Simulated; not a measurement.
# YbPd: a line through a two-coordinate scan

How does the energy of YbPd (Pm-3m, No. 221; 2 atoms in the cell) vary with amplitude of mode 4 (116 cm⁻¹), at amplitude of mode 5 (116 cm⁻¹) = 0.000 Å?

Method: DFT PBEsol, scalar-relativistic, plane waves, PAW.

2 further runs of the same task are left out: 2 set aside as unsound or not needed.

## (1) The system as given

The structure is cubic, space group Pm-3m (No. 221). Conventional cell: a = 3.428 Å, b = 3.428 Å, c = 3.428 Å, α = 90.00°, β = 90.00°, γ = 90.00°. Around Yb (site symmetry m-3m) lie 8 Pd at 2.97 Å. Pd (site symmetry m-3m) is surrounded by 8 Yb at 2.97 Å.

As a file:

```cif
data_structure
_symmetry_space_group_name_H-M 'P 1'
_symmetry_Int_Tables_number 1
_cell_length_a 3.4281
_cell_length_b 3.4281
_cell_length_c 3.4281
_cell_angle_alpha 90.000
_cell_angle_beta 90.000
_cell_angle_gamma 90.000
_cell_volume 40.29
loop_
_atom_site_label
_atom_site_type_symbol
_atom_site_fract_x
_atom_site_fract_y
_atom_site_fract_z
_atom_site_occupancy
Yb1 Yb 0.00000 0.00000 0.00000 1
Pd1 Pd 0.50000 0.50000 0.50000 1
```

It is the result of an earlier relaxation at this level (volume 20.14 Å³/atom; gap on the mesh: none (metal)).

## (2) What is varied

The energy is mapped over two normal modes frozen in (zone-centre modes of the cell shown).

The axes are (1) amplitude of mode 4 (116 cm⁻¹), largest displacement: 11 values from −0.266 Å; (2) amplitude of mode 5 (116 cm⁻¹), largest displacement: 11 values from −0.266 Å.

Nothing else is relaxed (the cell and all other modes fixed). Energies count from the relaxed high-symmetry cell. Points are written as (first, second).

The modes come from a phonon run on the reference cell, made beforehand.

Displacement patterns for an amplitude of 1 (Å):

```
atom      x1     y1     z1     x2      y2     z2
 Yb1  -0.615  0.000  0.000  0.000  -0.615  0.000
 Pd2   1.000  0.000  0.000  0.000   1.000  0.000
```

## (3) Point (−0.266 Å, 0.000 Å)

Contents of input.yaml:

```yaml
crystal:
  lattice:
    - [3.4280561125, 0.0, 0.0]
    - [0.0, 3.4280561125, 0.0]
    - [0.0, 0.0, 3.4280561125]
  atoms:
    - { symbol: Yb, position: [0.0477184821, 0.0, 0.0] }
    - { symbol: Pd, position: [0.4224050041, 0.5, 0.5] }
basis:
  ecutwfc: 420
kpoints:
  mp_grid: { grid: [14, 14, 14] }
hamiltonian:
  xc: pbesol
scf:
  occupations: { method: gaussian, width: 0.15 }
output:
  forces: true
  stress: true
  eigenvalues: true
  write_density: true
  write_potential: true
  elf: true
  volumetric_format: npy
```

Command:

```
$ dft run input.yaml --threads 2 --pin off --max-ram 5120MiB --backend cpu --events-out ev --progress --plain --runs-dir out
```

The program printed, cut to the lines that bear on the results:

```text
Warning: RAYON_NUM_THREADS=2 ignored (pool sized by the plan → 2); use --threads N
[...]
Pseudopotentials: kind: paw
Pseudopotential: Yb, paw, valence charge 24, recommended cutoff 420 eV (normal), Yb.paw
Pseudopotential: Pd, paw, valence charge 18, recommended cutoff 420 eV (normal), Pd.paw
Functional definition: PBEsol
[...]
Crystal: 2 atoms, lattice volume = 40.285 Å³
Basis set: ecut = 420 eV, 751 PW (Γ), exchange–correlation on 48×48×48 points (8 copies of the dense FFT grid, shifted against one another)
Bands: 26, of which v1, the nominal top of the filled ones, is band 21 counted from 1 (20 counted from 0)
Symmetry: 8 space group operations
Space group: P4mm (ITA 99), of the structure as read, at distance tolerance 3.4e-5 Å
k-points: 288 of 2744 (time reversal used)
[...]
SCF iter   1: F=—  HF=-20584.380616 eV  |F-HF|=—  |Δ(HF+E_count)|=         —  Δρ=2.15e-2  dr2=2.31e-1  ethr=1.77e-3  ⟨swp⟩=5.7  Hψ=35747  notcnv=0
[...]
SCF iter   9: F=-20584.357779 eV  HF=-20584.357780 eV  |F-HF|=6.68e-8  |Δ(HF+E_count)|=   4.40e-8  Δρ=8.67e-6  dr2=3.00e-8  ethr=2.38e-10  ⟨swp⟩=13.7  Hψ=64439  notcnv=0
[...]
SCF converged after 9 iterations
Free energy (F): -20584.357779 eV
[...]
E sigma→0 (E₀):  -20584.334787 eV
Entropy (-TS):   -0.045984 eV (-22.992 meV/atom)
Fermi energy:    16.927267 eV
[...]
--- Forces (eV/Å), atoms counted from 1 ---
  atom   1  Yb    -1.42540792     0.00000000     0.00000000
  atom   2  Pd     1.42535182    -0.00000000     0.00000000
[...]
--- Stress (GPa, compression-positive) ---
        1.546788      -0.000000       0.000000
       -0.000000       5.419338       0.000000
        0.000000       0.000000       5.419338
  P = ⅓ Tr σ = 4.1285 GPa (41.285 kbar)
--- Band table (eV; the first three rows and the last of 288) ---
  k-point 0: bands = ["-67.5295", "-34.2735", "-33.3169", "-33.3169", "-33.2305", "-6.4540", "-6.4411", "-6.4411", "10.5932", "12.5006", "12.9789", "14.0396", "14.3934", "14.3934", "16.6171", "16.6171", "16.6179", "16.6332", "16.6436", "16.6436", "16.7128", "18.7663", "19.9283", [...]
[...]
```

Wall time 22 s (2 threads of Arm Neoverse V1, shared host); peak memory 0.56 GiB.

Density in a lattice plane of the grid's cell (edges 3.43 and 3.43 Å, at 0.000 of the third edge), which holds Yb.

Ten even steps from '0' (0.08 e/Å³) to '9' (39.47 e/Å³):
```
787631000000000000000135
454321000000000000000123
222110000000000000000011
011000000000000000000000
000000000000000000000000
000000000000000000000000
000000000000000000000000
000000000000000000000000
000000000000000000000000
000000000000000000000000
000000000000000000000000
000000000000000000000000
000000000000000000000000
000000000000000000000000
000000000000000000000000
011000000000000000000000
222110000000000000000011
454321000000000000000123
787631000000000000000135
999742100000000000000136
```
Columns run along the first of these edges and rows up along the second, over one cell in 24 and 20 even steps from the bottom left corner. Atoms in the plane (fractional): Yb at (0.05, 0.00).

ELF in the same plane.

Ten even steps from '0' (0.06) to '9' (0.81):
```
888999863100000001358999
999999752100000000247899
999987531000010000136789
888775320001111000023578
665542100011222100001345
332211000112222210000112
000000011222332221000000
000001122223332221100000
000011223333222222110000
000112233333222222211000
000011223333222222110000
000001122223332221100000
000000011222332221000000
332211000112222210000112
665542100011222100001345
888775320001111000023578
999987531000010000136789
999999752100000000247899
888999863100000001358999
878999864100000001368999
```
Columns run along the first of these edges and rows up along the second, over one cell in 24 and 20 even steps from the bottom left corner. Atoms in the plane (fractional): Yb at (0.05, 0.00).

Both are smooth fields of the valence electrons: close to the nuclei they are not physical.

On the map this point reads 0.305 eV.

## (4) Grid point (−0.213 Å, 0.000 Å)

Contents of input.yaml:

```yaml
crystal:
  lattice:
    - [3.4280561125, 0.0, 0.0]
    - [0.0, 3.4280561125, 0.0]
    - [0.0, 0.0, 3.4280561125]
  atoms:
    - { symbol: Yb, position: [0.0381747857, 0.0, 0.0] }
    - { symbol: Pd, position: [0.4379240033, 0.5, 0.5] }
basis:
  ecutwfc: 420
kpoints:
  mp_grid: { grid: [14, 14, 14] }
hamiltonian:
  xc: pbesol
scf:
  occupations: { method: gaussian, width: 0.15 }
output:
  forces: true
  stress: true
  eigenvalues: true
```

Command:

```
$ dft run input.yaml --threads 2 --pin off --max-ram 5120MiB --backend cpu --events-out ev --progress --plain --runs-dir out
```

The program printed, cut to the lines that bear on the results:

```text
Warning: RAYON_NUM_THREADS=2 ignored (pool sized by the plan → 2); use --threads N
[...]
Pseudopotentials: kind: paw
Pseudopotential: Yb, paw, valence charge 24, recommended cutoff 420 eV (normal), Yb.paw
Pseudopotential: Pd, paw, valence charge 18, recommended cutoff 420 eV (normal), Pd.paw
Functional definition: PBEsol
[...]
Crystal: 2 atoms, lattice volume = 40.285 Å³
Basis set: ecut = 420 eV, 751 PW (Γ), exchange–correlation on 48×48×48 points (8 copies of the dense FFT grid, shifted against one another)
Bands: 26, of which v1, the nominal top of the filled ones, is band 21 counted from 1 (20 counted from 0)
Symmetry: 8 space group operations
Space group: P4mm (ITA 99), of the structure as read, at distance tolerance 3.4e-5 Å
k-points: 288 of 2744 (time reversal used)
[...]
SCF iter   1: F=—  HF=-20584.492962 eV  |F-HF|=—  |Δ(HF+E_count)|=         —  Δρ=2.24e-2  dr2=2.54e-1  ethr=1.77e-3  ⟨swp⟩=5.8  Hψ=35081  notcnv=0
[...]
SCF iter   8: F=-20584.468173 eV  HF=-20584.468173 eV  |F-HF|=7.15e-8  |Δ(HF+E_count)|=   2.07e-7  Δρ=1.44e-5  dr2=7.82e-8  ethr=2.38e-10  ⟨swp⟩=9.7  Hψ=45413  notcnv=0
[...]
SCF converged after 8 iterations
Free energy (F): -20584.468173 eV
[...]
E sigma→0 (E₀):  -20584.444861 eV
Entropy (-TS):   -0.046624 eV (-23.312 meV/atom)
Fermi energy:    16.928452 eV
[...]
--- Forces (eV/Å), atoms counted from 1 ---
  atom   1  Yb    -1.14245491    -0.00000000     0.00000000
  atom   2  Pd     1.14240346    -0.00000000     0.00000000
[...]
--- Stress (GPa, compression-positive) ---
        1.155398       0.000000       0.000000
       -0.000000       3.460683       0.000000
        0.000000       0.000000       3.460683
  P = ⅓ Tr σ = 2.6923 GPa (26.923 kbar)
--- Band table (eV; the first three rows and the last of 288) ---
  k-point 0: bands = ["-67.4907", "-34.2719", "-33.2658", "-33.2658", "-33.2094", "-6.4455", "-6.4352", "-6.4352", "10.5761", "12.6189", "12.9306", "14.1824", "14.4143", "14.4143", "16.6149", "16.6204", "16.6204", "16.6301", "16.6309", "16.6309", "16.6997", "19.0388", "19.8359", [...]
[...]
```

Run time: 15 s. Hardware: 2 threads of Arm Neoverse V1, shared host; peak memory 0.55 GiB.

On the map this point reads 0.195 eV.

## (5) The run at (−0.160 Å, 0.000 Å)

Changes to input.yaml since step 4:

```diff
@@ -6,4 +6,4 @@
   atoms:
-    - { symbol: Yb, position: [0.0381747857, 0.0, 0.0] }
-    - { symbol: Pd, position: [0.4379240033, 0.5, 0.5] }
+    - { symbol: Yb, position: [0.0286310893, 0.0, 0.0] }
+    - { symbol: Pd, position: [0.4534430025, 0.5, 0.5] }
 basis:
```

Command:

```
$ dft run input.yaml --threads 2 --pin off --max-ram 5120MiB --backend cpu --events-out ev --progress --plain --runs-dir out
```

The program printed, cut to the lines that bear on the results:

```text
Warning: RAYON_NUM_THREADS=2 ignored (pool sized by the plan → 2); use --threads N
[...]
Pseudopotentials: kind: paw
Pseudopotential: Yb, paw, valence charge 24, recommended cutoff 420 eV (normal), Yb.paw
Pseudopotential: Pd, paw, valence charge 18, recommended cutoff 420 eV (normal), Pd.paw
Functional definition: PBEsol
[...]
Crystal: 2 atoms, lattice volume = 40.285 Å³
Basis set: ecut = 420 eV, 751 PW (Γ), exchange–correlation on 48×48×48 points (8 copies of the dense FFT grid, shifted against one another)
Bands: 26, of which v1, the nominal top of the filled ones, is band 21 counted from 1 (20 counted from 0)
Symmetry: 8 space group operations
Space group: P4mm (ITA 99), of the structure as read, at distance tolerance 3.4e-5 Å
k-points: 288 of 2744 (time reversal used)
[...]
SCF iter   1: F=—  HF=-20584.580671 eV  |F-HF|=—  |Δ(HF+E_count)|=         —  Δρ=2.36e-2  dr2=2.80e-1  ethr=1.77e-3  ⟨swp⟩=5.8  Hψ=34351  notcnv=0
[...]
SCF iter  10: F=-20584.553901 eV  HF=-20584.553901 eV  |F-HF|=6.12e-9  |Δ(HF+E_count)|=   1.26e-8  Δρ=1.23e-6  dr2=5.01e-10  ethr=4.11e-11  ⟨swp⟩=4.9  Hψ=28809  notcnv=0
[...]
SCF converged after 10 iterations
Free energy (F): -20584.553901 eV
[...]
E sigma→0 (E₀):  -20584.530416 eV
Entropy (-TS):   -0.046968 eV (-23.484 meV/atom)
Fermi energy:    16.930293 eV
[...]
--- Forces (eV/Å), atoms counted from 1 ---
  atom   1  Yb    -0.85292006    -0.00000000     0.00000000
  atom   2  Pd     0.85291304    -0.00000000     0.00000000
[...]
--- Stress (GPa, compression-positive) ---
        0.727209       0.000000       0.000000
        0.000000       1.945068       0.000000
        0.000000       0.000000       1.945068
  P = ⅓ Tr σ = 1.5391 GPa (15.391 kbar)
--- Band table (eV; the first three rows and the last of 288) ---
  k-point 0: bands = ["-67.4595", "-34.2712", "-33.2247", "-33.2247", "-33.1926", "-6.4385", "-6.4318", "-6.4318", "10.5621", "12.7140", "12.8915", "14.2969", "14.4297", "14.4297", "16.6125", "16.6192", "16.6192", "16.6259", "16.6259", "16.6291", "16.6882", "19.2860", "19.7631", [...]
[...]
```

It took 20 s on 2 threads of Arm Neoverse V1, shared host; peak memory 0.55 GiB.

Energy on the map's scale: 0.109 eV.

## (6) Point (−0.106 Å, 0.000 Å)

Changes to input.yaml since step 5:

```diff
@@ -6,4 +6,4 @@
   atoms:
-    - { symbol: Yb, position: [0.0286310893, 0.0, 0.0] }
-    - { symbol: Pd, position: [0.4534430025, 0.5, 0.5] }
+    - { symbol: Yb, position: [0.0190873928, 0.0, 0.0] }
+    - { symbol: Pd, position: [0.4689620016, 0.5, 0.5] }
 basis:
@@ -20 +20,5 @@
   eigenvalues: true
+  write_density: true
+  write_potential: true
+  elf: true
+  volumetric_format: npy
```

Command:

```
$ dft run input.yaml --threads 2 --pin off --max-ram 5120MiB --backend cpu --events-out ev --progress --plain --runs-dir out
```

The program printed:

```text
Warning: RAYON_NUM_THREADS=2 ignored (pool sized by the plan → 2); use --threads N
Engine: dft, aarch64-unknown-linux-gnu
Pseudopotentials: kind: paw
Pseudopotential: Yb, paw, valence charge 24, recommended cutoff 420 eV (normal), Yb.paw
Pseudopotential: Pd, paw, valence charge 18, recommended cutoff 420 eV (normal), Pd.paw
Functional definition: PBEsol
  exchange = pbesol_x
  correlation = pbesol_c
Crystal: 2 atoms, lattice volume = 40.285 Å³
Basis set: ecut = 420 eV, 751 PW (Γ), exchange–correlation on 48×48×48 points (8 copies of the dense FFT grid, shifted against one another)
Bands: 26, of which v1, the nominal top of the filled ones, is band 21 counted from 1 (20 counted from 0)
Symmetry: 8 space group operations
Space group: P4mm (ITA 99), of the structure as read, at distance tolerance 3.4e-5 Å
k-points: 288 of 2744 (time reversal used)
Non-local potential: Yb, projectors of the file, l = 0: 3, l = 1: 2, l = 2: 2, l = 3: 3
Non-local potential: Pd, projectors of the file, l = 0: 2, l = 1: 2, l = 2: 2, l = 3: 1
PAW form: soft (Blöchl's): semilocal exchange-correlation on the pseudo side does not see the compensation charge
PAW frozen core: Yb, regenerated for the run's functional, and the local potential with it (the file was generated under x = pbe(κ = 0.804, μ = 0.2195149727645171), c = pbe(β = 0.06672455060314922))
PAW frozen core: Pd, regenerated for the run's functional, and the local potential with it (the file was generated under x = pbe(κ = 0.804, μ = 0.2195149727645171), c = pbe(β = 0.06672455060314922))
PAW one-centre angular grid: Yb, 590 points (default); XC on 64 Gauss nodes
PAW one-centre angular grid: Pd, 590 points (default); XC on 64 Gauss nodes
Initial density: superposition of atomic densities (neutral atoms: chi_scale 0, normalization atom), corrected by the library's trained network
Initial wavefunctions: pseudopotential atomic-orbital guess
Functional: x = pbesol(κ = 0.804, μ = 0.12345679012345678), c = pbesol(β = 0.046)
SCF iter   1: F=—  HF=-20584.643564 eV  |F-HF|=—  |Δ(HF+E_count)|=         —  Δρ=2.48e-2  dr2=3.09e-1  ethr=1.77e-3  ⟨swp⟩=5.8  Hψ=33660  notcnv=0
preconditioner: auto → Kerker (q_TF=auto, 2.747 Å⁻¹)  [metal: Δε(μ)=0.013 eV  Ē_g=9.369 eV  σ=0.150 eV  W_gap=0.05  n_scr=18 (ndim 8)  ℏωp=33.1 eV  f_vac=0.000  D(μ)=2.80/eV (n_scr^D=26)]
SCF iter   2: F=—  HF=-20584.621148 eV  |F-HF|=—  |Δ(HF+E_count)|=   2.24e-2  Δρ=1.04e-2  dr2=5.95e-2  ethr=7.36e-4  ⟨swp⟩=1.7  Hψ=11227  notcnv=0
SCF iter   3: F=—  HF=-20584.615056 eV  |F-HF|=—  |Δ(HF+E_count)|=   6.09e-3  Δρ=2.13e-3  dr2=3.08e-3  ethr=1.42e-4  ⟨swp⟩=1.7  Hψ=8340  notcnv=0  defer=4
SCF iter   4: F=—  HF=-20584.614752 eV  |F-HF|=—  |Δ(HF+E_count)|=   3.05e-4  Δρ=5.63e-4  dr2=1.15e-4  ethr=7.34e-6  ⟨swp⟩=2.2  Hψ=11837  notcnv=0  defer=3
SCF iter   5: F=—  HF=-20584.614784 eV  |F-HF|=—  |Δ(HF+E_count)|=   3.19e-5  Δρ=4.10e-4  dr2=2.67e-5  ethr=2.74e-7  ⟨swp⟩=2.0  Hψ=13014  notcnv=0  defer=3
SCF iter   6: F=—  HF=-20584.614779 eV  |F-HF|=—  |Δ(HF+E_count)|=   5.10e-6  Δρ=2.12e-4  dr2=8.81e-6  ethr=6.35e-8  ⟨swp⟩=2.0  Hψ=13038  notcnv=0  defer=3
SCF iter   7: F=—  HF=-20584.614773 eV  |F-HF|=—  |Δ(HF+E_count)|=   5.54e-6  Δρ=4.25e-5  dr2=4.50e-7  ethr=2.10e-8  ⟨swp⟩=2.0  Hψ=13225  notcnv=0  defer=3
SCF iter   8: F=—  HF=-20584.614773 eV  |F-HF|=—  |Δ(HF+E_count)|=   3.57e-7  Δρ=2.09e-5  dr2=1.30e-7  ethr=2.38e-10  ⟨swp⟩=14.1  Hψ=74969  notcnv=0
SCF iter   9: F=—  HF=-20584.614773 eV  |F-HF|=—  |Δ(HF+E_count)|=   9.77e-8  Δρ=1.10e-5  dr2=5.95e-8  ethr=2.38e-10  ⟨swp⟩=10.9  Hψ=70594  notcnv=0
SCF iter  10: F=-20584.614773 eV  HF=-20584.614773 eV  |F-HF|=5.91e-8  |Δ(HF+E_count)|=   1.99e-8  Δρ=4.80e-6  dr2=9.93e-9  ethr=1.42e-10  ⟨swp⟩=8.3  Hψ=51036  notcnv=0
SCF 1 converged in 10 iterations: F = -20584.614773 eV  dr2 = 9.93e-9
SCF converged after 10 iterations
Free energy (F): -20584.614773 eV
Harris-Foulkes:  -20584.614773 eV  (|F-HF|=5.91e-8)
Internal energy: -20584.567642 eV  (E = F + TS)
E sigma→0 (E₀):  -20584.591207 eV
Entropy (-TS):   -0.047132 eV (-23.566 meV/atom)
Fermi energy:    16.931702 eV
--- Per-component energies (eV) ---
  E_band       = -41.905644
  E_kinetic    = 878.817205
  E_local      = -7279.465868  (includes V_loc(G=0)·N_el)
  E_nonlocal   = 761.792925
  E_hartree    = 3111.621582
  E_xc         = -333.743568
  E_vxc        = -419.178653  (∫ρ·V_xc dr)
  E_paw        = -10916.118043  (= ΣΔE_a)
  E_vpaw       = -207.112588  (= ΣTr[D̂ρ^β])
  E_aug_tail   = 0.000195  (compensation charges beyond the density's cutoff)
  E_ewald      = -6808.903789
  E_core_change = 1.431718  (= ΣΔE_core)
  E_smearing   = -0.047132  (= −TS)
  E_closure    = -0.000000  (closes the sum)
  Σ components = -20584.614773   (vs F -20584.614773, Δ=0.00e0)
--- Forces (eV/Å), atoms counted from 1 ---
  atom   1  Yb    -0.56472143    -0.00000000     0.00000000
  atom   2  Pd     0.56471314    -0.00000000     0.00000000
  max |Σ_I F_I| component: 8.29e-6 eV/Å
--- Stress (GPa, compression-positive) ---
        0.355147       0.000000       0.000000
        0.000000       0.870228       0.000000
        0.000000       0.000000       0.870228
  P = ⅓ Tr σ = 0.6985 GPa (6.985 kbar)
--- Band table (eV; the first three rows and the last of 288) ---
  k-point 0: bands = ["-67.4369", "-34.2713", "-33.1947", "-33.1947", "-33.1803", "-6.4336", "-6.4303", "-6.4303", "10.5517", "12.7836", "12.8631", "14.3805", "14.4402", "14.4402", "16.6104", "16.6134", "16.6134", "16.6273", "16.6273", "16.6288", "16.6787", "19.4874", "19.7104", "24.2493", "24.2493", "24.3767"]
  k-point 1: bands = ["-67.4368", "-34.2710", "-33.1950", "-33.1947", "-33.1803", "-6.4525", "-6.4321", "-6.4290", "10.6495", "12.8255", "12.8926", "14.3638", "14.4249", "14.4478", "16.6118", "16.6149", "16.6150", "16.6209", "16.6324", "16.6383", "16.6857", "19.4528", "19.6957", "23.5929", "23.6525", "24.2411"]
  k-point 2: bands = ["-67.4367", "-34.2702", "-33.1957", "-33.1945", "-33.1801", "-6.5140", "-6.4281", "-6.4254", "10.9361", "12.9138", "13.0071", "14.3254", "14.3825", "14.4611", "16.6029", "16.6159", "16.6211", "16.6247", "16.6475", "16.6602", "16.7037", "19.3364", "19.6106", "22.6956", "22.8169", "24.0080"]
  k-point 287: bands = ["-67.4348", "-34.2216", "-33.2091", "-33.2091", "-33.1956", "-6.7531", "-6.7506", "-6.7506", "13.7442", "13.7542", "13.7542", "15.1597", "15.1748", "16.4562", "16.5368", "16.5462", "16.5462", "16.6149", "16.6165", "16.6165", "16.6866", "16.6866", "16.6877", "21.7032", "25.3756", "25.5370"]
```

Wall time 31 s (2 threads of Arm Neoverse V1, shared host); peak memory 0.56 GiB.

Density in a lattice plane of the grid's cell (edges 3.43 and 3.43 Å, at 0.000 of the third edge), which holds Yb.

Values in e/Å³, 12 rows by 12 columns:
```
25.89 20.09  7.21  1.70  0.33  0.13  0.10  0.11  0.19  0.81  3.60 14.18
 7.51  5.93  2.41  0.75  0.22  0.13  0.11  0.11  0.15  0.42  1.37  4.34
 1.57  1.30  0.68  0.31  0.16  0.13  0.12  0.12  0.13  0.21  0.46  1.03
 0.28  0.26  0.21  0.16  0.15  0.14  0.14  0.13  0.12  0.13  0.16  0.23
 0.12  0.12  0.13  0.14  0.15  0.15  0.15  0.14  0.12  0.11  0.11  0.11
 0.09  0.10  0.12  0.13  0.15  0.15  0.15  0.14  0.12  0.11  0.10  0.09
 0.12  0.12  0.13  0.14  0.15  0.15  0.15  0.14  0.12  0.11  0.11  0.11
 0.28  0.26  0.21  0.16  0.15  0.14  0.14  0.13  0.12  0.13  0.16  0.23
 1.57  1.30  0.68  0.31  0.16  0.13  0.12  0.12  0.13  0.21  0.46  1.03
 7.51  5.93  2.41  0.75  0.22  0.13  0.11  0.11  0.15  0.42  1.37  4.34
25.89 20.09  7.21  1.70  0.33  0.13  0.10  0.11  0.19  0.81  3.60 14.18
40.03 31.00 10.88  2.39  0.39  0.14  0.09  0.10  0.21  1.07  5.24 21.73
```
Columns run along the first of these edges and rows up along the second, over one cell in 12 and 12 even steps from the bottom left corner. Atoms in the plane (fractional): Yb at (0.02, 0.00).

ELF in the same plane.

Ten even steps from '0' (0.06) to '9' (0.81):
```
889998741000000002479999
999998631000000001468999
999986420000110001257899
888764210001111000135678
665432100112222100012455
332210001122322210000122
000000011223332221000000
000001122233333222100000
000011223333333332210000
000112233333333332211000
000011223333333332210000
000001122233333222100000
000000011223332221000000
332210001122322210000122
665432100112222100012455
888764210001111000135678
999986420000110001257899
999998631000000001468999
889998741000000002479999
778999742000000002579998
```
Columns run along the first of these edges and rows up along the second, over one cell in 24 and 20 even steps from the bottom left corner. Atoms in the plane (fractional): Yb at (0.02, 0.00).

Both are smooth fields of the valence electrons: close to the nuclei they are not physical.

Energy on the map's scale: 0.048 eV.

(Continued in part 2 of 2.)
